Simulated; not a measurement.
# TiC3: one candidate structure

Where does TiC3 go from the start given, Ni3Sn (D0_19) type (P6_3/mmc, No. 194)?

Method: DFT PBE, scalar-relativistic, plane waves, PAW.

### 1 The starting structure

It takes space group P6_3/mmc (No. 194, hexagonal). Conventional cell: a = 4.772 Å, b = 4.772 Å, c = 3.830 Å, α = 90.00°, β = 90.00°, γ = 120.00°. Ti (site symmetry -6m2) is surrounded by 12 C at 2.36 to 2.39 Å. C (site symmetry mm2) is surrounded by 4 Ti at 2.36 to 2.39 Å and 8 C at 2.36 to 2.39 Å.

Structure file:

```cif
data_structure
_symmetry_space_group_name_H-M 'P6_3/mmc'
_symmetry_Int_Tables_number 194
_cell_length_a 4.7722
_cell_length_b 4.7722
_cell_length_c 3.8304
_cell_angle_alpha 90.000
_cell_angle_beta 90.000
_cell_angle_gamma 120.000
_cell_volume 75.55
loop_
_atom_site_label
_atom_site_type_symbol
_atom_site_symmetry_multiplicity
_atom_site_Wyckoff_symbol
_atom_site_fract_x
_atom_site_fract_y
_atom_site_fract_z
_atom_site_occupancy
Ti1 Ti 2 c 0.33333 0.66667 0.25000 1
C1 C 6 h 0.83300 0.66600 0.25000 1
```

This is candidate A: Ni3Sn (D0_19) type (P6_3/mmc, No. 194).

### 2 Quick check of gap, pressure and forces (candidate A)

input.yaml reads:

```yaml
crystal:
  lattice:
    - [4.7721972099, 0.0, 0.0]
    - [-2.3860986049, 4.1328440156, 0.0]
    - [0.0, 0.0, 3.8304245743]
  atoms:
    - { symbol: Ti, position: [0.3333333333, 0.6666666667, 0.25] }
    - { symbol: Ti, position: [0.6666666667, 0.3333333333, 0.75] }
    - { symbol: C, position: [0.833, 0.666, 0.25] }
    - { symbol: C, position: [0.167, 0.833, 0.75] }
    - { symbol: C, position: [0.334, 0.167, 0.25] }
    - { symbol: C, position: [0.167, 0.334, 0.75] }
    - { symbol: C, position: [0.833, 0.167, 0.25] }
    - { symbol: C, position: [0.666, 0.833, 0.75] }
basis:
  ecutwfc: 420
kpoints:
  mp_grid: { grid: [6, 6, 6] }
hamiltonian:
  xc: pbe
scf:
  occupations: { method: gaussian, width: 0.1 }
  lower_state_search: "off"
output:
  forces: true
  stress: true
  eigenvalues: true
```

Started as:

```console
dft run input.yaml --threads 1 --pin off --max-ram 2560MiB --backend cpu --events-out ev --progress --plain --runs-dir out
```

Log (excerpt; [...] marks lines left out):

```text
Warning: RAYON_NUM_THREADS=1 ignored (pool sized by the plan → 1); use --threads N
[...]
Pseudopotentials: kind: paw
Pseudopotential: Ti, paw, valence charge 12, recommended cutoff 420 eV (normal), Ti.paw
Pseudopotential: C, paw, valence charge 4, recommended cutoff 420 eV (normal), C.paw
Functional definition: PBE
[...]
Crystal: 8 atoms, lattice volume = 75.546 Å³
Basis set: ecut = 420 eV, 1471 PW (Γ), exchange–correlation on 64×64×54 points (8 copies of the dense FFT grid, shifted against one another)
Bands: 32, of which v1, the nominal top of the filled ones, is band 24 counted from 1 (23 counted from 0)
Symmetry: 24 space group operations
Space group: P63/mmc (ITA 194), of the structure as read, at distance tolerance 4.2e-5 Å
[...]
Entropy (-TS):   -0.022036 eV (-2.755 meV/atom)
Fermi energy:    11.828311 eV
[...]
--- Forces (eV/Å), atoms counted from 1 ---
  atom   1  Ti     0.00000000     0.00000000     0.00000000
  atom   2  Ti     0.00000000    -0.00000000     0.00000000
  atom   3  C      0.00000000     0.57150437     0.00000000
  atom   4  C     -0.49493731     0.28575219     0.00000000
  atom   5  C     -0.49493731    -0.28575219     0.00000000
  atom   6  C     -0.00000000    -0.57150437     0.00000000
  atom   7  C      0.49493731    -0.28575219     0.00000000
  atom   8  C      0.49493731     0.28575219     0.00000000
[...]
--- Stress (GPa, compression-positive) ---
      -31.505347       0.000000       0.000000
        0.000000     -31.505347       0.000000
        0.000000       0.000000      -2.785219
  P = ⅓ Tr σ = -21.9320 GPa (-219.320 kbar)
--- Band table (eV; the first three rows and the last of 28) ---
[...]
```

Wall time 2.3 s (1 thread of Intel Xeon 6975P-C (Granite Rapids), shared host); peak memory 0.38 GiB.

The probe gives pressure -21.9 GPa, largest force 0.57 eV/Å, gap on this mesh none (metal). Stress or forces are large, so a loose relaxation on a coarse mesh comes first.

(Continued in part 2 of 4.)
